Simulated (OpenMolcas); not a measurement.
# CoH8O4F2 (cis-CoF2(H2O)4), step by step

Wanted: a series of 10 runs (ROHF/ANO-R0, CASSCF(7,5)/ANO-R1, CASPT2(7,5)/ANO-R1, SC-NEVPT2(7,5)/ANO-R1, MC-PDFT[tOPBE](7,5)/ANO-R1) of CoF2H8O4. 

Program for the calculation: OpenMolcas 26.06.

1 further run of the same task is left out (it didn't finish).

### 1 The molecule

CoH8O4F2: 15 atoms, total charge 0, spin state quartet. As SMILES, `[OH2]->[Co](<-[OH2])(<-[OH2])(<-[OH2])([F])[F]`. The shape comes from GFN2-xTB, which is rough for such elements, and wasn't checked as a minimum. This is one conformer, not always the lowest.

Bond lengths: Co1–F2 1.885 Å, Co1–O3 2.286 Å, Co1–F6 1.885 Å, Co1–O7 2.286 Å, O3–H4 0.961 Å, O3–H5 0.965 Å, O7–H8 0.961 Å, O7–H9 0.965 Å, O10–H11 0.964 Å, O10–H12 0.965 Å, O13–H14 0.964 Å, O13–H15 0.965 Å. Some angles: F2–Co1–O3 159.7°, F2–Co1–F6 117.9°, F2–Co1–O7 81.3°, O3–Co1–F6 81.3°, O3–Co1–O7 80.6°, F6–Co1–O7 159.7°, Co1–O3–H4 104.0°, Co1–O3–H5 92.6°, Co1–O7–H8 103.9°, Co1–O7–H9 92.6°.

### 2 A single-point energy at ROHF/ANO-R0 (sfX2C) (run 1)

Input file geom.xyz:

```xyz
15

Co     0.171920     0.001950     0.170940
F     -0.270190    -0.057760     2.001880
O     -0.039250    -0.224460    -2.093630
H     -0.251490    -1.153590    -2.215460
H      0.910440    -0.131390    -2.235140
F      1.996780     0.080620    -0.293280
O     -2.098060     0.196430    -0.014920
H     -2.233840     1.122520    -0.232610
H     -2.228250     0.108930     0.936780
O      0.337410     2.290410     0.432620
H      1.248330     2.339350     0.120000
H      0.384970     2.254360     1.395770
O      0.468000    -2.279660     0.360000
H      0.172180    -2.322720     1.276720
H      1.431040    -2.225000     0.390320
```

Input file step1.inp:

```
* CoF2H8O4 Hartree-Fock
>>> EXPORT MOLCAS_PRINT=2

&gateway
 coord=geom.xyz
 basis=ANO-R0
 group=NoSym

&seward

&scf
 uhf
 spin=4
 prorbitals=1 1

&rasscf
 fileorb=$Project.UnaOrb
 spin=4
 nactel=3 0 0
 inactive=41
 ras2=3
 outorbitals=Canonical
 orblisting=Nothing
```

The run is started by

```bash
export MOLCAS_MEM=1860
pymolcas step1.inp > step1.log
```

The program printed:

```text
--- Start Module: gateway ---
[...]
--- Stop Module: gateway /rc=_RC_ALL_IS_WELL_ ---
[...]
      Basis functions           53
[...]
--- Start Module: scf ---
[...]
       Convergence after  33 Iterations
[...]
::    Total SCF energy                              -1893.7386095725
[...]
      Total spin, S                                     1.5007799038
[...]
--- Stop Module: scf /rc=_RC_ALL_IS_WELL_ ---
[...]
--- Start Module: rasscf ---
[...]
      Number of active orbitals                  3
[...]
      Spin quantum number                      1.5
[...]
      Active orbitals                            3
[...]
      Number of CSFs                             1
[...]
      Number of root(s) required                 1
[...]
      Convergence after 16 iterations
[...]
      printout of CI-coefficients larger than  0.05 for root  1
      energy=   -1893.738155
      conf/sym  111     Coeff  Weight
             1  uuu   1.00000 1.00000
      Natural orbitals and occupation numbers for root  1
      sym 1:   1.000000   1.000000   1.000000
      ************************************************************************************************************************
      *                                                    Final results                                                     *
[...]
::    RASSCF root number  1 Total energy:  -1893.73815549
[...]
      Total electronic charge=   85.000000
      Total            charge=   -0.000000
[...]
      Dipole Moment (debye):
      Origin of the operator (angstrom)=    0.1246    0.0016    0.1238
                   X= -5.5525E-01               Y= -9.6110E-03               Z= -5.5394E-01           Total=  7.8438E-01
      Quadrupole Moment (debye*angstrom):
[...]
--- Stop Module: rasscf /rc=_RC_ALL_IS_WELL_ ---
[...]
```

Wall time 14 s (1 thread of Arm Neoverse V1, shared host); peak memory 0.41 GiB.

### 3 The excited states at CASSCF(7,5)/ANO-R1 (sfX2C, RICD fitting, 5 states averaged) (run 2)

geom.xyz is that of step 2.

Input file step2.input:

```
&GATEWAY
Coord=geom.xyz
Basis=ANO-R0
Group=NoSym
&SEWARD
&RASSCF
FileOrb=$CurrDir/step1.RasOrb
Alter=2
1 26 40
1 27 41
Spin=4
Nactel=7 0 0
Inactive=39
Ras2=5
CIRoot=5 5 1
OrbListing=Nothing
>>> COPY $Project.RunFile RUNFIL1
>>> COPY $Project.RasOrb INPORB
&GATEWAY
Coord=geom.xyz
Basis=ANO-R1
Group=NoSym
RICD
&SEWARD
>>> COPY $Project.RunFile RUNFIL2
&EXPBAS
&RASSCF
FileOrb=$Project.ExpOrb
Spin=4
Nactel=7 0 0
Inactive=39
Ras2=5
CIRoot=5 5 1
OrbListing=Nothing
OrbAppear=Compact
```

The run is started by

```bash
export MOLCAS_MEM=1860
pymolcas step2.input > step2.log
```

The program printed (excerpt; [...] marks lines left out):

```text
--- Start Module: gateway ---
[...]
      Basis functions           53
[...]
      Number of active orbitals                  5
[...]
      Spin quantum number                      1.5
[...]
      Active orbitals                            5
[...]
      Number of CSFs                            10
[...]
      Number of root(s) required                 5
[...]
      Convergence after 15 iterations
[...]
      printout of CI-coefficients larger than  0.05 for root  1
      energy=   -1893.742744
      conf/sym  11111     Coeff  Weight
             1  22uuu   0.95918 0.92002
             2  2u2uu  -0.15486 0.02398
             3  2uu2u   0.07435 0.00553
             9  uu2u2  -0.21827 0.04764
            10  uuu22   0.05294 0.00280
[...]
      Natural orbitals and occupation numbers for root  1
      sym 1:   1.950774   1.950774   1.049226   1.000000   1.049226
      Natural orbitals and occupation numbers for root  2
      sym 1:   1.003329   1.996671   1.996671   1.000000   1.003329
      Natural orbitals and occupation numbers for root  3
      sym 1:   1.996382   1.003618   1.000000   1.996382   1.003618
[...]
::    RASSCF root number  1 Total energy:  -1893.74274440
::    RASSCF root number  2 Total energy:  -1893.73686472
[...]
      Basis functions          155
[...]
--- Start Module: expbas ---
[...]
      Convergence after 14 iterations
[...]
      Natural orbitals and occupation numbers for root  2
      sym 1:   1.002120   1.997880   1.997880   1.000000   1.002120
      Natural orbitals and occupation numbers for root  3
      sym 1:   1.979002   1.020998   1.979002   1.000000   1.020998
      Natural orbitals and occupation numbers for root  4
      sym 1:   1.007424   1.000000   1.992576   1.992576   1.007424
      Natural orbitals and occupation numbers for root  5
      sym 1:   1.447996   1.552004   1.000000   1.447996   1.552004
      ************************************************************************************************************************
      *                                                    Final results                                                     *
[...]
::    RASSCF root number  2 Total energy:  -1895.58017046
::    RASSCF root number  3 Total energy:  -1895.57333304
::    RASSCF root number  4 Total energy:  -1895.55851266
::    RASSCF root number  5 Total energy:  -1895.55757754
[...]
      Total electronic charge=   85.000000
      Total            charge=   -0.000000
[...]
```

Wall time 56 s (1 thread of Arm Neoverse V1, shared host); peak memory 0.41 GiB.

The roots found:

```csv
excited state,energy (eV)
1,0.138
2,0.324
3,0.727
4,0.753
```

Run 3 isn't shown in full; the table further down has it.

### 4 A calculation of the kind “magnetism” at CASPT2(7,5)/ANO-R1 (sfX2C, RICD fitting, ipea shift 0.25 Eh, multiplet size 4, pt2 variant XMS, 5 states averaged) (run 4)

geom.xyz is that of step 3.

Input file step4.input:

```
* CoF2H8O4 CASPT2
>>> EXPORT MOLCAS_PRINT=2

&GATEWAY
  Coord = geom.xyz
  Basis = ANO-R1
  Group = NoSym
  RICD
  AMFI
  AngMom = 0.0 0.0 0.0

&SEWARD

&RASSCF
  FileOrb = $CurrDir/step2.RasOrb
  Spin = 4
  Nactel = 7 0 0
  Inactive = 39
  Ras2 = 5
  CIRoot = 5 5 1
  OrbListing = Nothing
  OrbAppear = Compact

&CASPT2
  XMultistate = all
  Imaginary = 0.3
>>> COPY $Project.JobMix JOB001

&RASSI
  NrOfJobIphs = 1 all
  SpinOrbit
  EJob
  MEES
  EPRG = 1.0
  Properties = 3
  'ANGMOM' 1
  'ANGMOM' 2
  'ANGMOM' 3

&SINGLE_ANISO
  MLTP = 1
  4
  TINT = 0 300 4
```

The run is started by

```bash
export MOLCAS_MEM=1860
pymolcas step4.input > step4.log
```

The program printed (excerpt; [...] marks lines left out):

```text
--- Start Module: gateway ---
[...]
      Basis functions          155
[...]
      Number of active orbitals                  5
[...]
      Spin quantum number                      1.5
[...]
      Active orbitals                            5
[...]
      Number of CSFs                            10
[...]
      Number of root(s) required                 5
[...]
      Convergence after 28 iterations
[...]
      printout of CI-coefficients larger than  0.05 for root  1
      energy=   -1895.585167
      conf/sym  11111     Coeff  Weight
             1  22uuu   0.93856 0.88090
             2  2u2uu   0.07648 0.00585
             3  2uu2u   0.06131 0.00376
             5  u22uu  -0.16693 0.02787
             7  u2uu2   0.08002 0.00640
             8  uu22u   0.10512 0.01105
[...]
      Natural orbitals and occupation numbers for root  1
      sym 1:   1.926485   1.926485   1.073515   1.000000   1.073515
      Natural orbitals and occupation numbers for root  2
      sym 1:   1.002318   1.997682   1.997682   1.000000   1.002318
      Natural orbitals and occupation numbers for root  3
      sym 1:   1.978411   1.021589   1.978411   1.000000   1.021589
      Natural orbitals and occupation numbers for root  4
      sym 1:   1.000000   1.014089   1.985911   1.985911   1.014089
      Natural orbitals and occupation numbers for root  5
      sym 1:   1.147092   1.852908   1.000000   1.852908   1.147092
      ************************************************************************************************************************
      *                                                    Final results                                                     *
[...]
::    RASSCF root number  1 Total energy:  -1895.58516686
::    RASSCF root number  2 Total energy:  -1895.58002135
[...]
      Total electronic charge=   85.000000
      Total            charge=   -0.000000
[...]
      Dipole Moment (debye):
      Origin of the operator (angstrom)=    0.1246    0.0016    0.1238
                   X= -1.5045E+00               Y=  4.6127E-03               Z= -1.5334E+00           Total=  2.1482E+00
      Quadrupole Moment (debye*angstrom):
[...]
--- Start Module: rassi ---
[...]
::    SO-RASSI State   17     Total energy:   -1897.18406292645841
::    SO-RASSI State   18     Total energy:   -1897.18406292645841
::    SO-RASSI State   19     Total energy:   -1897.18387817419034
::    SO-RASSI State   20     Total energy:   -1897.18387817419034
[...]
```

Run time: 2.1 min. Hardware: 1 thread of Arm Neoverse V1, shared host; peak memory 0.24 GiB.

The roots found:

```csv
excited state,energy (eV),strength,label
1,0.258,0.0000,quartet
2,0.417,0.0000,quartet
3,0.868,0.0000,quartet
4,0.899,0.0000,quartet
```

Runs 5 to 9 aren't shown in full; the table further down has their settings and results.

### 5 The energy at SC-NEVPT2(7,5)/ANO-R1 (sfX2C, RICD fitting, pt2 variant SC-NEVPT2) (run 10)

geom.xyz is that of step 4.

Input file step10.input:

```
* CoF2H8O4 NEVPT2
&GATEWAY
COORD=geom.xyz
BASIS=ANO-R1
GROUP=NoSym
RICD
&SEWARD
&RASSCF
FILEORB=$CurrDir/step2.RasOrb
SPIN=4
NACTEL=7 0 0
INACTIVE=39
RAS2=5
ORBLISTING=Nothing
ORBAPPEAR=Compact
&CASPT2
SC-NEVPT2
```

The run is started by

```bash
export MOLCAS_MEM=1860
pymolcas step10.input > step10.log
```

The program printed:

```text
--- Start Module: gateway ---
[...]
--- Stop Module: gateway /rc=_RC_ALL_IS_WELL_ ---
[...]
      Basis functions          155
[...]
--- Start Module: rasscf ---
[...]
      Number of active orbitals                  5
[...]
      Spin quantum number                      1.5
[...]
      Active orbitals                            5
[...]
      Number of CSFs                            10
[...]
      Number of root(s) required                 1
[...]
      Convergence after 10 iterations
[...]
      printout of CI-coefficients larger than  0.05 for root  1
      energy=   -1895.587600
      conf/sym  11111     Coeff  Weight
             1  22uuu   0.97013 0.94115
             9  uu2u2  -0.24260 0.05885
      Natural orbitals and occupation numbers for root  1
      sym 1:   1.941146   1.941146   1.058854   1.000000   1.058854
      ************************************************************************************************************************
      *                                                    Final results                                                     *
[...]
::    RASSCF root number  1 Total energy:  -1895.58759983
[...]
      Total electronic charge=   85.000000
      Total            charge=   -0.000000
[...]
      Dipole Moment (debye):
      Origin of the operator (angstrom)=    0.1246    0.0016    0.1238
                   X= -1.5519E+00               Y= -2.3532E-02               Z= -1.5428E+00           Total=  2.1884E+00
      Quadrupole Moment (debye*angstrom):
[...]
--- Stop Module: rasscf /rc=_RC_ALL_IS_WELL_ ---
[...]
--- Start Module: caspt2 ---
[...]
      E2 (Variational):          -1.5880258831
[...]
      E2 (Variational):          -1.5880010607
      Total energy:           -1897.1756008873
[...]
      Reference weight:           0.73780
[...]
::    SC-NEVPT2 Root  1     Total energy:  -1897.17560089
[...]
--- Stop Module: caspt2 /rc=_RC_ALL_IS_WELL_ ---
[...]
```

It took 39 s on 1 thread of Arm Neoverse V1, shared host; peak memory 0.24 GiB.

### 6 Overview of the runs

```csv
run,level,integral approximation,task,partner,energy (Eh),dipole moment (D) of the reference,wall time
1,ROHF/ANO-R0 (sfX2C),none,energy,base,-1893.738155,0.78,14 s
2,"CASSCF(7,5)/ANO-R1 (sfX2C, RICD fitting, 5 states averaged)",RICD,excited,base,-1895.585242,2.17,56 s
3,"CASSCF(7,5)/ANO-R1 (sfX2C, RICD fitting, multiplet size 4, 5 states averaged)",RICD,magnetism,base,-1895.585167,–,64 s
4,"CASPT2(7,5)/ANO-R1 (sfX2C, RICD fitting, ipea shift 0.25 Eh, multiplet size 4, pt2 variant XMS, 5 states averaged)",RICD,magnetism,base,-1897.217433,–,2.1 min
5,"SC-NEVPT2(7,5)/ANO-R1 (sfX2C, RICD fitting, pt2 variant QD-SC-NEVPT2, 5 states averaged)",RICD,excited,base,-1897.175811,2.17,91 s
6,"MC-PDFT[tOPBE](7,5)/ANO-R1 (sfX2C, RICD fitting, 5 states averaged)",RICD,excited,base,-1899.302124,2.17,91 s
7,"CASPT2(7,5)/ANO-R1 (sfX2C, RICD fitting, ipea shift 0.25 Eh, pt2 variant SS)",RICD,energy,other spin,-1897.142228,2.32,49 s
8,"SC-NEVPT2(7,5)/ANO-R1 (sfX2C, RICD fitting, pt2 variant SC-NEVPT2)",RICD,energy,other spin,-1897.118050,2.32,41 s
9,"CASPT2(7,5)/ANO-R1 (sfX2C, RICD fitting, ipea shift 0.25 Eh, pt2 variant SS)",RICD,energy,base,-1897.210347,2.19,47 s
10,"SC-NEVPT2(7,5)/ANO-R1 (sfX2C, RICD fitting, pt2 variant SC-NEVPT2)",RICD,energy,base,-1897.175601,2.19,39 s
```

### 7 Results

```
                                                               quantity           value
                            run 10, SC-NEVPT2(7,5)/ANO-R1: total energy  -1897.17560 Eh
          run 10, SC-NEVPT2(7,5)/ANO-R1: dipole moment (CASSCF density)          2.19 D
   vertical energy of the doublet above the quartet, CASPT2(7,5)/ANO-R1        1.854 eV
vertical energy of the doublet above the quartet, SC-NEVPT2(7,5)/ANO-R1        1.566 eV
```

At CASPT2(7,5)/ANO-R1: at this shape the doublet lies 1.85 eV (179 kJ/mol) above the quartet. At SC-NEVPT2(7,5)/ANO-R1: at this shape the doublet lies 1.57 eV (151 kJ/mol) above the quartet. In run 1 the basis is minimal, so the values are rough. All runs together took 10 min, the longest 2.1 min.
